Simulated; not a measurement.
**TePbF6: what a guessed cell relaxes into**

Aim: relax a trial structure of TePbF6 and see where it ends.

Computed with an electronic-structure code (DFT PBE, scalar-relativistic, plane waves, PAW, unless a step's input says otherwise).

## 1. The starting structure

It takes space group Fm-3m (No. 225, cubic). Conventional cell: a = 8.436 Å, b = 8.436 Å, c = 8.436 Å, α = 90.00°, β = 90.00°, γ = 90.00°. Around Te (site symmetry m-3m) lie 12 F at 2.98 Å. Pb (site symmetry m-3m) has 12 F at 2.98 Å as nearest neighbours. F (site symmetry mmm) has 2 Te at 2.98 Å and 2 Pb at 2.98 Å and 8 F at 2.98 Å as nearest neighbours.

Coordinates:

```
Te Pb F
1.0
     0.00000    4.21798    4.21798
     4.21798    0.00000    4.21798
     4.21798    4.21798    0.00000
Te Pb F
1 1 6
Cartesian
  4.2180 4.2180 4.2180
  0.0000 0.0000 0.0000
  0.0000 2.1090 2.1090
  4.2180 2.1090 2.1090
  2.1090 0.0000 2.1090
  2.1090 4.2180 2.1090
  2.1090 2.1090 0.0000
  2.1090 2.1090 4.2180
```

A structure generator made this guess: random cell by space group and Wyckoff sites (Fm-3m, No. 225). Its size is a rough estimate.

## 2. Probe: one point on a coarse mesh

The input, input.yaml:

```yaml
crystal:
  lattice:
    - [0.0, 4.21798189, 4.21798189]
    - [4.21798189, 0.0, 4.21798189]
    - [4.21798189, 4.21798189, 0.0]
  atoms:
    - { symbol: Te, position: [0.5, 0.5, 0.5] }
    - { symbol: Pb, position: [0.0, 0.0, 0.0] }
    - { symbol: F, position: [0.5, 0.0, 0.0] }
    - { symbol: F, position: [0.0, 0.5, 0.5] }
    - { symbol: F, position: [0.0, 0.5, 0.0] }
    - { symbol: F, position: [0.5, 0.0, 0.5] }
    - { symbol: F, position: [0.0, 0.0, 0.5] }
    - { symbol: F, position: [0.5, 0.5, 0.0] }
basis:
  ecutwfc: 420
kpoints:
  mp_grid: { grid: [4, 4, 4] }
hamiltonian:
  xc: pbe
scf:
  occupations: { method: gaussian, width: 0.1 }
  lower_state_search: "off"
output:
  forces: true
  stress: true
  eigenvalues: true
```

On the command line:

```console
$ dft run input.yaml --threads 1 --pin off --max-ram 2048MiB --backend cpu --events-out ev --progress --plain --runs-dir out
```

Standard output, shortened:

```text
[...]
SCF converged after 7 iterations
Free energy (F): -23727.556322 eV
[...]
E sigma→0 (E₀):  -23727.539291 eV
Entropy (-TS):   -0.034062 eV (-4.258 meV/atom)
Fermi energy:    1.802254 eV
[...]
--- Forces (eV/Å), atoms counted from 1 ---
  atom   1  Te     0.00000000     0.00000000     0.00000000
  atom   2  Pb    -0.00000000     0.00000000     0.00000000
  atom   3  F      0.00000000    -0.00000000    -0.00000000
  atom   4  F      0.00000000    -0.00000000     0.00000000
  atom   5  F      0.00000000    -0.00000000     0.00000000
  atom   6  F      0.00000000    -0.00000000     0.00000000
  atom   7  F      0.00000000    -0.00000000     0.00000000
  atom   8  F      0.00000000    -0.00000000     0.00000000
[...]
--- Stress (GPa, compression-positive) ---
      -15.143573      -0.000000       0.000000
       -0.000000     -15.143573      -0.000000
       -0.000000      -0.000000     -15.143573
  P = ⅓ Tr σ = -15.1436 GPa (-151.436 kbar)
--- Band table (eV; the first three rows and the last of 8) ---
[...]
```

It took 2.4 s on 1 thread of Intel Xeon at 2.60GHz (Ice Lake), shared host; peak memory 0.46 GiB.

From the probe: pressure -15.1 GPa, largest force 0.00 eV/Å, gap on this mesh none (metal). A cheap, loose relaxation comes first.

## 3. Rough relaxation on the coarse mesh

Changes to input.yaml since step 2:

```diff
@@ -27 +27,6 @@
   eigenvalues: true
+relax:
+  adjacent_minimum: "off"
+  f_tol: 0.04
+  max_steps: 70
+  cell: { stress_tol: 0.4 }
```

On the command line:

```console
$ dft run input.yaml --threads 1 --pin off --max-ram 2048MiB --backend cpu --events-out ev --progress --plain --runs-dir out
```

Standard output:

```text
Warning: RAYON_NUM_THREADS=1 ignored (pool sized by the plan → 1); use --threads N
Engine: dft, x86_64-unknown-linux-gnu
Pseudopotentials: kind: paw
Pseudopotential: Te, paw, valence charge 16, recommended cutoff 420 eV (normal), Te.paw
Pseudopotential: Pb, paw, valence charge 14, recommended cutoff 420 eV (normal), Pb.paw
Pseudopotential: F, paw, valence charge 7, recommended cutoff 420 eV (normal), F.paw
Functional definition: PBE
  parameter kappa = 0.804
  parameter beta = 0.06672455060314922
  exchange = pbe_x(kappa = kappa, mu = beta*pi^2/3)
  correlation = pbe_c(beta = beta)
Crystal: 8 atoms, lattice volume = 150.087 Å³
Basis set: ecut = 420 eV, 2891 PW (Γ), exchange–correlation on 80×80×80 points (8 copies of the dense FFT grid, shifted against one another)
Bands: 44, of which v1, the nominal top of the filled ones, is band 36 counted from 1 (35 counted from 0)
Symmetry: 48 space group operations
Space group: Fm-3m (ITA 225), of the structure as read, at distance tolerance 5.3e-5 Å
k-points: 8 of 64
Non-local potential: Te, projectors of the file, l = 0: 2, l = 1: 2, l = 2: 2, l = 3: 2
Non-local potential: Pb, projectors of the file, l = 0: 2, l = 1: 2, l = 2: 2, l = 3: 2
Non-local potential: F, projectors of the file, l = 0: 2, l = 1: 2, l = 2: 1
PAW form: soft (Blöchl's): semilocal exchange-correlation on the pseudo side does not see the compensation charge
PAW one-centre angular grid: Te, 590 points (default); XC on 64 Gauss nodes
PAW one-centre angular grid: Pb, 590 points (default); XC on 64 Gauss nodes
PAW one-centre angular grid: F, 110 points (default); XC on 64 Gauss nodes
Initial density: superposition of atomic densities (neutral atoms: chi_scale 0, normalization atom), corrected by the library's trained network
Initial wavefunctions: pseudopotential atomic-orbital guess
Functional: x = pbe(κ = 0.804, μ = 0.2195149727645171), c = pbe(β = 0.06672455060314922)
SCF iter   1: F=—  HF=-23727.650692 eV  |F-HF|=—  |Δ(HF+E_count)|=         —  Δρ=1.88e-2  dr2=7.76e-1  ethr=1.77e-3  ⟨swp⟩=8.9  Hψ=1658  notcnv=0  defer=5
preconditioner: auto → LDOS  [metal: Δε(μ)=0.068 eV  Ē_g=12.663 eV  σ=0.100 eV  W_gap=0.35  n_scr=26 (ndim 8)  ℏωp=23.9 eV  f_vac=0.031  D(μ)=3.25/eV (n_scr^D=14)  β→1.0]
SCF iter   2: F=—  HF=-23727.560337 eV  |F-HF|=—  |Δ(HF+E_count)|=   9.04e-2  Δρ=1.22e-2  dr2=2.44e-1  ethr=1.08e-3  ⟨swp⟩=2.4  Hψ=466  notcnv=0  defer=16
SCF iter   3: F=—  HF=-23727.559059 eV  |F-HF|=—  |Δ(HF+E_count)|=   1.28e-3  Δρ=3.73e-3  dr2=2.82e-2  ethr=3.38e-4  ⟨swp⟩=2.1  Hψ=399  notcnv=0  defer=16
SCF iter   4: F=—  HF=-23727.556364 eV  |F-HF|=—  |Δ(HF+E_count)|=   2.70e-3  Δρ=6.36e-4  dr2=9.30e-4  ethr=3.92e-5  ⟨swp⟩=1.0  Hψ=336  notcnv=0  defer=16
SCF iter   5: F=—  HF=-23727.556264 eV  |F-HF|=—  |Δ(HF+E_count)|=   9.91e-5  Δρ=1.03e-4  dr2=1.09e-5  ethr=1.29e-6  ⟨swp⟩=2.0  Hψ=400  notcnv=0  defer=16
SCF iter   6: F=—  HF=-23727.556321 eV  |F-HF|=—  |Δ(HF+E_count)|=   5.62e-5  Δρ=2.38e-5  dr2=3.71e-7  ethr=1.52e-8  ⟨swp⟩=2.4  Hψ=595  notcnv=0  defer=16
SCF iter   7: F=-23727.556322 eV  HF=-23727.556322 eV  |F-HF|=1.68e-8  |Δ(HF+E_count)|=   1.06e-6  Δρ=6.80e-6  dr2=3.44e-8  ethr=1.39e-10  ⟨swp⟩=12.2  Hψ=1658  notcnv=0
SCF 1 converged in 7 iterations: F = -23727.556322 eV  dr2 = 3.44e-8
relax step   1: F+E_penalty+E_count = -23727.55632174 eV  Δ(F+E_penalty+E_count) = +0.000e0 eV  max|allowed force component| = 3.647e-29 eV/Å  Δτ_max = 0.0000 Å  P = -15.144 GPa  Ω = 150.087 Å³  (7 SCF iters, dr2 threshold 1.00e-7 eV, accepted)
Crystal: 8 atoms, lattice volume = 129.190 Å³
Basis set: ecut = 420 eV, 2565 PW (Γ), exchange–correlation on 80×80×80 points (8 copies of the dense FFT grid, shifted against one another)
Initial density: handed on by an earlier stage of this run
Initial wavefunctions: those handed on with the density
iter 1 solved again at ethr=1.70e-4 eV; its pass at ethr=3.10e-3 eV (dr2=1.22e-1 eV) is discarded
SCF iter   1: F=—  HF=-23729.613627 eV  |F-HF|=—  |Δ(HF+E_count)|=         —  Δρ=8.82e-3  dr2=1.20e-1  ethr=1.70e-4  ⟨swp⟩=1.8  Hψ=1876  notcnv=0
preconditioner: auto → LDOS  [insulator: Δε(μ)=0.385 eV  Ē_g=13.278 eV  σ=0.100 eV  W_gap=0.58  n_scr=26 (ndim 8)  ℏωp=25.7 eV  f_vac=0.020  D(μ)=4.39/eV (n_scr^D=26)  ε∞_Penn≈4.8  β→1.0]
SCF iter   2: F=—  HF=-23729.593211 eV  |F-HF|=—  |Δ(HF+E_count)|=   2.04e-2  Δρ=9.14e-3  dr2=1.14e-1  ethr=1.67e-4  ⟨swp⟩=3.1  Hψ=656  notcnv=0
SCF iter   3: F=—  HF=-23729.563506 eV  |F-HF|=—  |Δ(HF+E_count)|=   2.97e-2  Δρ=1.99e-3  dr2=2.46e-3  ethr=1.59e-4  ⟨swp⟩=3.0  Hψ=686  notcnv=0  defer=16
SCF iter   4: F=—  HF=-23729.563343 eV  |F-HF|=—  |Δ(HF+E_count)|=   1.63e-4  Δρ=2.97e-4  dr2=1.05e-4  ethr=3.41e-6  ⟨swp⟩=2.0  Hψ=553  notcnv=0  defer=16
SCF iter   5: F=—  HF=-23729.563398 eV  |F-HF|=—  |Δ(HF+E_count)|=   5.48e-5  Δρ=8.59e-5  dr2=3.96e-6  ethr=1.45e-7  ⟨swp⟩=2.1  Hψ=542  notcnv=0  defer=16
SCF iter   6: F=-23729.563401 eV  HF=-23729.563400 eV  |F-HF|=3.01e-7  |Δ(HF+E_count)|=   2.28e-6  Δρ=1.99e-5  dr2=2.54e-7  ethr=1.11e-9  ⟨swp⟩=10.4  Hψ=1591  notcnv=0
SCF 2 converged in 6 iterations: F = -23729.563401 eV  dr2 = 2.54e-7
relax step   2: F+E_penalty+E_count = -23729.56340071 eV  Δ(F+E_penalty+E_count) = -2.007e0 eV  max|allowed force component| = 1.689e-29 eV/Å  Δτ_max = 0.0000 Å  P = -14.178 GPa  Ω = 129.190 Å³  energy of the carried Pulay correction = +7.091e-2 eV  (6 SCF iters, dr2 threshold 8.00e-7 eV, accepted)
Crystal: 8 atoms, lattice volume = 110.328 Å³
Basis set: ecut = 420 eV, 2109 PW (Γ), exchange–correlation on 80×80×80 points (8 copies of the dense FFT grid, shifted against one another)
iter 1 solved again at ethr=1.38e-4 eV; its pass at ethr=3.10e-3 eV (dr2=9.95e-2 eV) is discarded
SCF iter   1: F=—  HF=-23731.163370 eV  |F-HF|=—  |Δ(HF+E_count)|=         —  Δρ=1.14e-2  dr2=9.84e-2  ethr=1.38e-4  ⟨swp⟩=1.9  Hψ=1952  notcnv=0
preconditioner: auto → LDOS  [metal: Δε(μ)=0.063 eV  Ē_g=14.139 eV  σ=0.100 eV  W_gap=0.34  n_scr=26 (ndim 8)  ℏωp=27.8 eV  f_vac=0.011  D(μ)=2.03/eV (n_scr^D=14)  β→1.0]
SCF iter   2: F=—  HF=-23731.137554 eV  |F-HF|=—  |Δ(HF+E_count)|=   2.58e-2  Δρ=5.06e-3  dr2=2.08e-2  ethr=1.37e-4  ⟨swp⟩=2.0  Hψ=703  notcnv=0
SCF iter   3: F=—  HF=-23731.133222 eV  |F-HF|=—  |Δ(HF+E_count)|=   4.33e-3  Δρ=2.14e-3  dr2=6.01e-3  ethr=2.89e-5  ⟨swp⟩=2.0  Hψ=649  notcnv=0
SCF iter   4: F=—  HF=-23731.131559 eV  |F-HF|=—  |Δ(HF+E_count)|=   1.66e-3  Δρ=2.05e-3  dr2=2.95e-3  ethr=8.34e-6  ⟨swp⟩=2.0  Hψ=551  notcnv=0
SCF iter   5: F=—  HF=-23731.130844 eV  |F-HF|=—  |Δ(HF+E_count)|=   7.15e-4  Δρ=4.72e-4  dr2=3.00e-4  ethr=4.10e-6  ⟨swp⟩=2.4  Hψ=576  notcnv=0  defer=1
SCF iter   6: F=—  HF=-23731.130733 eV  |F-HF|=—  |Δ(HF+E_count)|=   1.11e-4  Δρ=6.89e-5  dr2=3.97e-6  ethr=4.16e-7  ⟨swp⟩=2.0  Hψ=584  notcnv=0  defer=1
SCF iter   7: F=-23731.130732 eV  HF=-23731.130732 eV  |F-HF|=1.91e-8  |Δ(HF+E_count)|=   1.24e-6  Δρ=1.42e-5  dr2=1.43e-7  ethr=1.11e-9  ⟨swp⟩=9.6  Hψ=1705  notcnv=0
SCF 3 converged in 7 iterations: F = -23731.130732 eV  dr2 = 1.43e-7
relax step   3: F+E_penalty+E_count = -23731.13073212 eV  Δ(F+E_penalty+E_count) = -1.567e0 eV  max|allowed force component| = 1.752e-29 eV/Å  Δτ_max = 0.0000 Å  P = -10.250 GPa  Ω = 110.328 Å³  energy of the carried Pulay correction = +1.447e-1 eV  (7 SCF iters, dr2 threshold 8.00e-7 eV, accepted)
[... 12 lines left out ...]
relax step   4: F+E_penalty+E_count = -23731.69342773 eV  Δ(F+E_penalty+E_count) = -5.627e-1 eV  max|allowed force component| = 1.190e-28 eV/Å  Δτ_max = 0.0000 Å  P = +3.588 GPa  Ω = 93.398 Å³  energy of the carried Pulay correction = +2.207e-1 eV  (7 SCF iters, dr2 threshold 8.00e-7 eV, accepted)
[... 11 lines left out ...]
relax step   5: F+E_penalty+E_count = -23731.70357784 eV  Δ(F+E_penalty+E_count) = -1.015e-2 eV  max|allowed force component| = 3.187e-29 eV/Å  Δτ_max = 0.0000 Å  P = -1.045 GPa  Ω = 97.266 Å³  energy of the carried Pulay correction = +2.025e-1 eV  (6 SCF iters, dr2 threshold 8.00e-7 eV, accepted)
[... 13 lines left out ...]
relax step   6: F+E_penalty+E_count = -23731.71092614 eV  Δ(F+E_penalty+E_count) = -7.348e-3 eV  max|allowed force component| = 1.219e-29 eV/Å  Δτ_max = 0.0000 Å  P = -0.066 GPa  Ω = 96.366 Å³  energy of the carried Pulay correction = +2.067e-1 eV  (6 SCF iters, dr2 threshold 8.00e-7 eV, accepted)
[... 12 lines left out ...]
relax step   7: F+E_penalty+E_count = -23731.67597184 eV  Δ(F+E_penalty+E_count) = +3.495e-2 eV  max|allowed force component| = 2.104e-29 eV/Å  Δτ_max = 0.0000 Å  P = -0.769 GPa  Ω = 96.366 Å³  stress off target by 7.69e-1 GPa  SCF on the basis re-selected at this cell (its energy is not comparable with the rows above)  (6 SCF iters)
[... 13 lines left out ...]
relax step   8: F+E_penalty+E_count = -23731.68081761 eV  Δ(F+E_penalty+E_count) = -4.846e-3 eV  max|allowed force component| = 5.486e-29 eV/Å  Δτ_max = 0.0000 Å  P = +0.047 GPa  Ω = 95.702 Å³  energy of the carried Pulay correction = +3.343e-3 eV  (6 SCF iters, dr2 threshold 8.00e-7 eV, accepted)
iter 1 solved again at ethr=3.02e-8 eV; its pass at ethr=3.10e-3 eV (dr2=2.18e-5 eV) is discarded
SCF iter   1: F=—  HF=-23731.678344 eV  |F-HF|=—  |Δ(HF+E_count)|=         —  Δρ=6.50e-5  dr2=6.03e-7  ethr=3.02e-8  ⟨swp⟩=3.4  Hψ=2687  notcnv=0
preconditioner: auto → Resta (q_TF=auto, 2.602 Å⁻¹)  ε∞=4.9  [insulator: Δε(μ)=0.262 eV  Ē_g=15.148 eV  σ=0.100 eV  W_gap=0.72  n_scr=26 (ndim 8)  ℏωp=29.9 eV  f_vac=0.007  D(μ)=1.15/eV (n_scr^D=0)  ε∞_Penn≈4.9]
SCF iter   2: F=—  HF=-23731.678370 eV  |F-HF|=—  |Δ(HF+E_count)|=   2.59e-5  Δρ=2.87e-5  dr2=9.65e-8  ethr=8.37e-10  ⟨swp⟩=2.0  Hψ=586  notcnv=0
SCF iter   3: F=—  HF=-23731.678370 eV  |F-HF|=—  |Δ(HF+E_count)|=   1.61e-7  Δρ=5.80e-6  dr2=6.82e-9  ethr=1.34e-10  ⟨swp⟩=2.0  Hψ=597  notcnv=0
iter 4 did not close the SCF: its close was put off for the readings that it lacked (scf_convergence_deferred on its scf_iter line)
SCF iter   4: F=-23731.678370 eV  HF=-23731.678370 eV  |F-HF|=7.28e-12  |Δ(HF+E_count)|=   8.01e-9  Δρ=3.40e-7  dr2=1.17e-10  ethr=9.47e-12  ⟨swp⟩=2.4  Hψ=541  notcnv=0
iter 5 did not close the SCF: its close was put off for the readings that it lacked (scf_convergence_deferred on its scf_iter line)
SCF iter   5: F=-23731.678370 eV  HF=-23731.678370 eV  |F-HF|=7.28e-12  |Δ(HF+E_count)|=  3.64e-11  Δρ=8.18e-8  dr2=1.05e-11  ethr=1.00e-12  ⟨swp⟩=1.0  Hψ=352  notcnv=0
iter 6 did not close the SCF: its close was put off for the readings that it lacked (scf_convergence_deferred on its scf_iter line)
SCF iter   6: F=-23731.678370 eV  HF=-23731.678370 eV  |F-HF|=1.46e-11  |Δ(HF+E_count)|=  7.28e-12  Δρ=1.40e-8  dr2=2.13e-13  ethr=1.00e-12  ⟨swp⟩=1.0  Hψ=352  notcnv=0
iter 7 did not close the SCF: its close was put off for the readings that it lacked (scf_convergence_deferred on its scf_iter line)
SCF iter   7: F=-23731.678370 eV  HF=-23731.678370 eV  |F-HF|=1.09e-11  |Δ(HF+E_count)|=  7.28e-12  Δρ=3.26e-9  dr2=1.25e-14  ethr=1.00e-12  ⟨swp⟩=1.0  Hψ=352  notcnv=0
SCF iter   8: F=-23731.678370 eV  HF=-23731.678370 eV  |F-HF|=3.64e-12  |Δ(HF+E_count)|=  1.09e-11  Δρ=1.15e-9  dr2=2.01e-15  ethr=1.00e-12  ⟨swp⟩=1.8  Hψ=831  notcnv=0
SCF 9 converged in 8 iterations: F = -23731.678370 eV  dr2 = 2.01e-15
relax step   9: F+E_penalty+E_count = -23731.67836988 eV  Δ(F+E_penalty+E_count) = +2.448e-3 eV  max|allowed force component| = 4.953e-29 eV/Å  Δτ_max = 0.0000 Å  P = -0.012 GPa  Ω = 95.702 Å³  stress off target by 1.22e-2 GPa  SCF on the basis re-selected at this cell (its energy is not comparable with the rows above)  (8 SCF iters)
basis re-selected at this cell: Δ(F+E_penalty+E_count) = +2.448e-3 eV, ΔP = -0.060 GPa vs the last step (what re-selecting the basis moved, of the pressure what is left beyond the Pulay correction that the steps carried, after the strain that the cell walked since its last selection, with what the two solves' SCF thresholds leave and, on support functions, any second-order correction that the steps lacked; it is no measure of the basis error at this ecutwfc). This SCF's stress stands 1.22e-2 GPa from its target on what of the cell is left free (relax.cell.stress_tol is 4.00e-1 GPa) and its largest allowed force component is 4.95e-29 eV/Å (relax.f_tol is 4.00e-2 eV/Å): within both
SCF converged after 8 iterations
Free energy (F): -23731.678370 eV
Harris-Foulkes:  -23731.678370 eV  (|F-HF|=3.64e-12)
Internal energy: -23731.672635 eV  (E = F + TS)
E sigma→0 (E₀):  -23731.675503 eV
Entropy (-TS):   -0.005734 eV (-0.717 meV/atom)
Fermi energy:    8.207283 eV
--- Per-component energies (eV) ---
  E_band       = -348.131639
  E_kinetic    = 1697.806255
  E_local      = -4412.430631  (includes V_loc(G=0)·N_el)
  E_nonlocal   = 479.934921
  E_hartree    = 1917.073381
  E_xc         = -821.775417
  E_vxc        = -847.262451  (∫ρ·V_xc dr)
  E_paw        = -16264.145511  (= ΣΔE_a)
  E_vpaw       = -1100.338740  (= ΣTr[D̂ρ^β])
  E_aug_tail   = 0.012245  (compensation charges beyond the density's cutoff)
  E_ewald      = -6328.147879
  E_smearing   = -0.005734  (= −TS)
  E_closure    = -0.000000  (closes the sum)
  Σ components = -23731.678370   (vs F -23731.678370, Δ=0.00e0)
--- Forces (eV/Å), atoms counted from 1 ---
  atom   1  Te    -0.00000000     0.00000000     0.00000000
  atom   2  Pb     0.00000000    -0.00000000     0.00000000
  atom   3  F     -0.00000000    -0.00000000     0.00000000
  atom   4  F     -0.00000000    -0.00000000     0.00000000
  atom   5  F     -0.00000000     0.00000000    -0.00000000
  atom   6  F     -0.00000000     0.00000000     0.00000000
  atom   7  F     -0.00000000    -0.00000000     0.00000000
  atom   8  F     -0.00000000    -0.00000000    -0.00000000
  max |Σ_I F_I| component: 3.90e-28 eV/Å
--- Stress (GPa, compression-positive) ---
       -0.012228       0.000000       0.000000
        0.000000      -0.012228       0.000000
        0.000000       0.000000      -0.012228
  P = ⅓ Tr σ = -0.0122 GPa (-0.122 kbar)
--- Band table (eV; the first three rows and the last of 8) ---
  k-point 0: bands = ["-31.3373", "-31.3373", "-31.3220", "-31.3220", "-31.3220", "-14.2946", "-13.1603", "-13.1603", "-13.1603", "-12.7450", "-12.7450", "-6.4290", "-6.4290", "-6.3378", "-6.3378", "-6.3378", "-2.6956", "1.5972", "1.5972", "1.5972", "3.4213", "3.4213", "3.4213", "3.5887", "3.7032", "5.4324", "5.4324", "5.4324", "6.4610", "6.4610", "6.4610", "6.9388", "6.9388", "6.9388", "7.3259", "7.3259", "11.2602", "11.2602", "11.2602", "17.1581", "17.1581", "17.1581", "17.9494", "17.9494"]
  k-point 1: bands = ["-31.3372", "-31.3372", "-31.3219", "-31.3219", "-31.3219", "-14.1267", "-13.3210", "-13.1019", "-13.1019", "-12.8073", "-12.8073", "-6.4659", "-6.4659", "-6.3863", "-6.3660", "-6.3660", "-3.1681", "1.6783", "1.9833", "1.9833", "3.2453", "3.6723", "3.6723", "3.9290", "5.2195", "5.2195", "5.3877", "5.5522", "6.2208", "6.2208", "6.3238", "6.9065", "6.9312", "6.9312", "7.1758", "7.1758", "9.8542", "10.8845", "10.8845", "15.6129", "16.1218", "16.1218", "19.7617", "19.7617"]
  k-point 2: bands = ["-31.3372", "-31.3372", "-31.3218", "-31.3217", "-31.3217", "-13.7227", "-13.7185", "-12.9799", "-12.9799", "-12.9329", "-12.9329", "-6.5167", "-6.5167", "-6.4348", "-6.3788", "-6.3788", "-3.5280", "1.2617", "2.5494", "2.5494", "3.7529", "3.7529", "4.3457", "4.7044", "5.1714", "5.1714", "5.7192", "5.7192", "5.7464", "5.7475", "6.1119", "7.0138", "7.0138", "7.0141", "7.0141", "7.6980", "7.9867", "10.5740", "10.5740", "14.0208", "15.6361", "15.6361", "21.5611", "21.5611"]
  k-point 7: bands = ["-31.3372", "-31.3371", "-31.3218", "-31.3218", "-31.3215", "-13.5371", "-13.5371", "-13.2706", "-13.2366", "-12.8436", "-12.8436", "-6.5104", "-6.4977", "-6.4974", "-6.4196", "-6.4196", "-3.7226", "0.8865", "3.2565", "3.7318", "3.7318", "4.3525", "4.4564", "4.9424", "4.9424", "5.1265", "5.1892", "5.1892", "5.7465", "5.9368", "6.2040", "6.4316", "6.5246", "7.0607", "7.0607", "8.2486", "8.9679", "8.9679", "9.9498", "14.9669", "14.9669", "15.3075", "20.7001", "20.9626"]
--- Relaxed structure (7 steps of the walk, 7 accepted, 2 SCFs on fresh bases) ---
  F+E_penalty+E_count = -23731.67836988 eV   max|allowed force component| = 4.953e-29 eV/Å   (the final SCF, on the basis selected at the relaxed cell)
  cell:  # Å, volume = 95.7025 Å³
    - [1.966246370287602e-33, 3.6304829419884634, 3.630482941988464]
    - [3.630482941988464, -8.569082442976188e-34, 3.630482941988464]
    - [3.630482941988464, 3.6304829419884634, 5.748216574610337e-34]
  atoms:
    - { symbol: Te, position: [0.5000000000000001, 0.4999999999999999, 0.5] }
    - { symbol: Pb, position: [8.648569148273486e-37, -1.3163289452729195e-36, -2.0752850129938236e-36] }
    - { symbol: F, position: [0.5, -5.551115123125783e-17, 5.551115123125783e-17] }
    - { symbol: F, position: [5.551115123125783e-17, 0.49999999999999994, 0.5] }
    - { symbol: F, position: [0.0, 0.5, 0.0] }
    - { symbol: F, position: [0.5000000000000001, -1.1102230246251565e-16, 0.5000000000000001] }
    - { symbol: F, position: [5.551115123125783e-17, -5.551115123125783e-17, 0.5] }
    - { symbol: F, position: [0.5, 0.49999999999999994, 0.0] }
```

Wall time 23 s (1 thread of Intel Xeon at 2.60GHz (Ice Lake), shared host); peak memory 0.48 GiB.

Relaxation path:

| step | E - E(step 1) (eV/cell) | largest force component (eV/Å) | pressure (GPa) | volume (Å³) |
| --- | --- | --- | --- | --- |
| 1 | 0.0000 | 0.0000 | -15.14 | 150.09 |
| 2 | -2.0071 | 0.0000 | -14.18 | 129.19 |
| 3 | -3.5744 | 0.0000 | -10.25 | 110.33 |
| 4 | -4.1371 | 0.0000 | 3.59 | 93.40 |
| 5 | -4.1473 | 0.0000 | -1.04 | 97.27 |
| 6 | -4.1546 | 0.0000 | -0.07 | 96.37 |
| 7 | -4.1197 | 0.0000 | -0.77 | 96.37 |
| 8 | -4.1245 | 0.0000 | 0.05 | 95.70 |
| 9 | -4.1220 | 0.0000 | -0.01 | 95.70 |

Step 1 is the start. Steps 7, 9 each repeat the geometry before them on a plane-wave basis chosen anew, so the energy can jump there without any move.

Lengths and angles in the start's conventional setting:

|  | before | after | change |
| --- | --- | --- | --- |
| a (Å) | 8.436 | 7.261 | -13.9 % |
| b (Å) | 8.436 | 7.261 | -13.9 % |
| c (Å) | 8.436 | 7.261 | -13.9 % |
| volume (Å³/atom) | 18.76 | 11.96 | -36.2 % |
| shortest distance (Å) | 2.983 | 2.567 | -13.9 % |
| space group (0.01 Å) | Fm-3m | Fm-3m | same |

Forces and stress were held to the start's 48 operations: a distortion of lower symmetry was not tested.

(Continued in part 2 of 2.)
